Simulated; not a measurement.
# CsCdF3: single points about a listed cell

Program: an electronic-structure code. Level of theory: DFT PBE, scalar-relativistic, plane waves, PAW. These are calculated values, not measurements.

**1. Starting point**

It takes space group Pm-3m (No. 221, cubic). Conventional cell: a = 4.487 Å, b = 4.487 Å, c = 4.487 Å, α = 90.00°, β = 90.00°, γ = 90.00°. Around Cs (site symmetry m-3m) lie 12 F at 3.17 Å. Around Cd (site symmetry m-3m) lie 6 F at 2.24 Å. F (site symmetry 4/mmm) is surrounded by 2 Cd at 2.24 Å and 4 Cs at 3.17 Å.

Coordinates:

```cif
data_structure
_symmetry_space_group_name_H-M 'P 1'
_symmetry_Int_Tables_number 1
_cell_length_a 4.4868
_cell_length_b 4.4868
_cell_length_c 4.4868
_cell_angle_alpha 90.000
_cell_angle_beta 90.000
_cell_angle_gamma 90.000
_cell_volume 90.33
loop_
_atom_site_label
_atom_site_type_symbol
_atom_site_fract_x
_atom_site_fract_y
_atom_site_fract_z
_atom_site_occupancy
Cs1 Cs 0.00000 0.00000 0.00000 1
Cd1 Cd 0.50000 0.50000 0.50000 1
F1 F 0.00000 0.50000 0.50000 1
F2 F 0.50000 0.00000 0.50000 1
F3 F 0.50000 0.50000 0.00000 1
```

The structure comes from the Materials Project (structure only).

**2. Substitution of an element: Cd → Hg, probe on a coarse mesh**

The change: Hg takes all sites of Cd, and lengths are scaled by 0.987 as a first guess of the size; strain xx, yy, zz, yz, xz, xy = +0.7, +0.7, +0.7, +0.0, +0.0, +0.0 %.

input.yaml

```yaml
crystal:
  lattice:
    - [4.4621932755, 0.0, 0.0]
    - [0.0, 4.4621932755, 0.0]
    - [0.0, 0.0, 4.4621932755]
  atoms:
    - { symbol: Cs, position: [0.0, 0.0, 0.0] }
    - { symbol: Hg, position: [0.5, 0.5, 0.5] }
    - { symbol: F, position: [0.0, 0.5, 0.5] }
    - { symbol: F, position: [0.5, 0.0, 0.5] }
    - { symbol: F, position: [0.5, 0.5, 0.0] }
basis:
  ecutwfc: 420
kpoints:
  mp_grid: { grid: [4, 4, 4] }
hamiltonian:
  xc: pbe
scf:
  occupations: { method: gaussian, width: 0.1 }
output:
  forces: true
  stress: true
  eigenvalues: true
```

The run is started by

```console
$ dft run input.yaml --threads 1 --pin off --max-ram 1331MiB --backend cpu --events-out ev --progress --plain --runs-dir out
```

What time and memory should one allow on 1 thread of an x86-64 CPU, shared host?

About 3.5 s, with a peak of 0.36 GiB.
